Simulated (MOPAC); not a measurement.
# PM6 run of CH6AlAs (SMILES C[AsH][AlH2])

Aim: the vertical ionisation energy of CH6AlAs at PM6, from 2 runs. 

The results are computed with MOPAC 23.2.5.

1 further run of the same task is left out (set aside as unsound or not needed).

**1. Starting point**

CH6AlAs: 9 atoms, total charge 0, spin state singlet. As SMILES, `C[AsH][AlH2]`. Geometry: optimised at PM6.

Bond lengths: C1–As2 1.953 Å, As2–Al3 2.455 Å, C1–H4 1.098 Å, C1–H5 1.098 Å, C1–H6 1.095 Å, As2–H7 1.519 Å, Al3–H8 1.575 Å, Al3–H9 1.574 Å. Some angles: C1–As2–Al3 96.2°, C1–As2–H7 98.7°, Al3–As2–H7 92.7°, As2–C1–H4 111.0°, As2–C1–H5 112.2°, As2–C1–H6 116.0°, As2–Al3–H8 120.6°, As2–Al3–H9 122.1°, H4–C1–H5 105.7°, H4–C1–H6 105.4°.

**2. The harmonic vibrations at PM6**

Contents of run.mop:

```
PM6 THERMO(298,398,100) FORCE AUX(PRECISION=6) T=10M THREADS=1
CH6AlAs

C     -0.484401 1     1.101677 1    -0.821492 1
As     0.550117 1    -0.539246 1    -1.047399 1
Al     0.114747 1    -1.437864 1     1.195712 1
H     -0.409340 1     1.740537 1    -1.711620 1
H     -1.556205 1     0.901879 1    -0.689378 1
H     -0.194208 1     1.739266 1     0.020227 1
H      1.915806 1    -0.007464 1    -0.648997 1
H      1.069951 1    -2.521909 1     1.823323 1
H     -1.128235 1    -0.989333 1     2.050552 1
```

Command:

```bash
mopac run.mop
```

run.out (excerpt; [...] marks lines left out):

```text
MOPAC v23.2.5
PM6 CALCULATION RESULTS
[...]
           Empirical Formula: C H6 As Al  =     9 atoms
      MOLECULAR POINT GROUP   :   C1
[...]
 DIPOLE           X         Y         Z       TOTAL
 POINT-CHG.     0.822    -0.295     0.095     0.878
 HYBRID        -1.071     0.193    -0.795     1.348
 SUM           -0.250    -0.102    -0.700     0.750
          GRADIENT NORM =   0.05568
[...]
          ZERO POINT ENERGY      36.925 KCAL/MOL
[...]
 FREQUENCY           102.48         Al3 -- H 8         +24.4% (271.2%)      0.3%
[...]
 FREQUENCY           132.40         C 1 -- H 4         +33.2% (394.6%)      0.0%
[...]
 FREQUENCY          2573.13         Al3 -- H 9         +65.9% ( 81.7%)     99.3%
[...]
 FREQUENCY          2684.74         C 1 -- H 4         +63.8% ( 82.3%)     99.0%
[...]
 FREQUENCY          2688.91         C 1 -- H 6         +56.5% ( 77.4%)     98.4%
[...]
 FREQUENCY          2784.78         C 1 -- H 6         +36.6% ( 58.2%)     97.0%
[...]
   TEMP. (K)   PARTITION FUNCTION   H.O.F.    ENTHALPY  HEAT CAPACITY ENTROPY
                                   KCAL/MOL   CAL/MOLE    CAL/K/MOL  CAL/K/MOL
 298.00  VIB.     0.1690D+02                  2129.7450    14.4565    12.7652
         ROT.     0.1022D+06                   888.2803     2.9808    25.9023
         INT.     0.1727D+07                  3018.0253    17.4373    38.6675
         TRA.     0.1270D+28                  1480.4672     4.9680    40.2583
         TOT.                      123.828    4498.4925    22.4053    78.9258
 298.00  VIB.     0.1690D+02                  2129.7450    14.4565    12.7652
         ROT.     0.1022D+06                   888.2803     2.9808    25.9023
[...]
           FORCE CONSTANT IN CARTESIAN COORDINATES (Millidynes/A)
    ATOM   CHEMICAL       X               Y               Z
   NUMBER   SYMBOL  FORCE CONSTANT  FORCE CONSTANT  FORCE CONSTANT
      1       C        4.808887        5.758869        5.820322
      2      As        3.216292        1.815880        3.547701
      3      Al        4.998991        3.311131        1.575128
      4       H        1.035616        3.637243        0.519972
      5       H        1.095532        1.084869        3.043963
      6       H        1.252774        1.414690        2.575849
      7       H        0.425856        0.291959        3.020115
      8       H        2.807793        0.891850        0.468661
      9       H        2.088196        1.595031        0.497416
[...]
 * JOB ENDED NORMALLY *
[...]
```

It took 0.26 s on 1 thread of Arm Neoverse N1, shared host.

**3. The doublet cation: a single-point energy at PM6**

Contents of job.mop:

```
PM6 UHF CHARGE=1 DOUBLET DISP 1SCF AUX(PRECISION=9) THREADS=1
PM6 energy

C -0.484401 1 1.101677 1 -0.821492 1
As 0.550117 1 -0.539246 1 -1.047399 1
Al 0.114747 1 -1.437864 1 1.195712 1
H -0.409340 1 1.740537 1 -1.711620 1
H -1.556205 1 0.901879 1 -0.689378 1
H -0.194208 1 1.739266 1 0.020227 1
H 1.915806 1 -0.007464 1 -0.648997 1
H 1.069951 1 -2.521909 1 1.823323 1
H -1.128235 1 -0.989333 1 2.050552 1
```

Command:

```bash
mopac job.mop
```

job.out (excerpt; [...] marks lines left out):

```text
MOPAC v23.2.5
PM6 CALCULATION RESULTS
[...]
           Empirical Formula: C H6 As Al  =     9 atoms
      MOLECULAR POINT GROUP   :   C1
[...]
     SCF FIELD WAS ACHIEVED
[...]
                              SUM =        326.97915 KCAL/MOL = FINAL HEAT OF FORMATION
          TOTAL ENERGY            =       -367.04367 EV
          ELECTRONIC ENERGY       =      -1087.78317 EV
          CORE-CORE REPULSION     =        720.73950 EV
          COSMO AREA              =        126.17 SQUARE ANGSTROMS
          COSMO VOLUME            =        118.22 CUBIC ANGSTROMS
          IONIZATION POTENTIAL    =         15.103433 EV
          ALPHA SOMO LUMO (EV)    =        -15.103 -4.238
          BETA  SOMO LUMO (EV)    =        -15.535 -8.463
          NO. OF ALPHA ELECTRONS  =          9
          NO. OF BETA  ELECTRONS  =          8
          MOLECULAR WEIGHT        =        119.9615         POINT GROUP:  C1
[...]
              NET ATOMIC CHARGES AND DIPOLE CONTRIBUTIONS
  ATOM NO.   TYPE          CHARGE      No. of ELECS.   s-Pop       p-Pop       d-Pop
    1          C          -0.735665        4.7357     1.09137     3.64430
    2         As           0.630886        4.3691     1.56216     2.79326     0.01370
    3         Al           0.414529        2.5855     1.11909     1.44285     0.02354
    4          H           0.224647        0.7754     0.77535
    5          H           0.219428        0.7806     0.78057
    6          H           0.232492        0.7675     0.76751
    7          H           0.055066        0.9449     0.94493
    8          H          -0.025332        1.0253     1.02533
    9          H          -0.016051        1.0161     1.01605
 DIPOLE           X         Y         Z       TOTAL
 POINT-CHG.     0.243    -0.631     1.218     1.394
 HYBRID         0.185     0.900    -1.050     1.395
 SUM            0.427     0.269     0.168     0.532
[...]
                    (S**2)  =    0.754895
[...]
 * JOB ENDED NORMALLY *
[...]
```

It took 0.04 s on 1 thread of Arm Neoverse N1, shared host.

**4. Summary of results**

At PM6:

| quantity | value |
| --- | --- |
| run 2, PM6: heat of formation | 123.8 kcal/mol |
| run 2, PM6: lowest harmonic wavenumber | 102 cm⁻¹ |
| run 2, PM6: highest harmonic wavenumber | 2785 cm⁻¹ |
| run 2, PM6: zero-point energy | 154.5 kJ/mol |
| doublet cation: total energy | -13.48861 Eh |
| doublet cation: HOMO energy (over α and β) | -15.10 eV |
| doublet cation: LUMO energy (over α and β) | -8.46 eV |
| doublet cation: heat of formation | 327.0 kcal/mol |
| doublet cation: ⟨S²⟩ | 0.755 |
| vertical ionisation energy (to the doublet cation) | 8.809 eV |

In words: Removing an electron at fixed nuclei costs 8.81 eV (203 kcal/mol). All 21 modes (run 2, PM6) are real, so the shape is a minimum at this level.
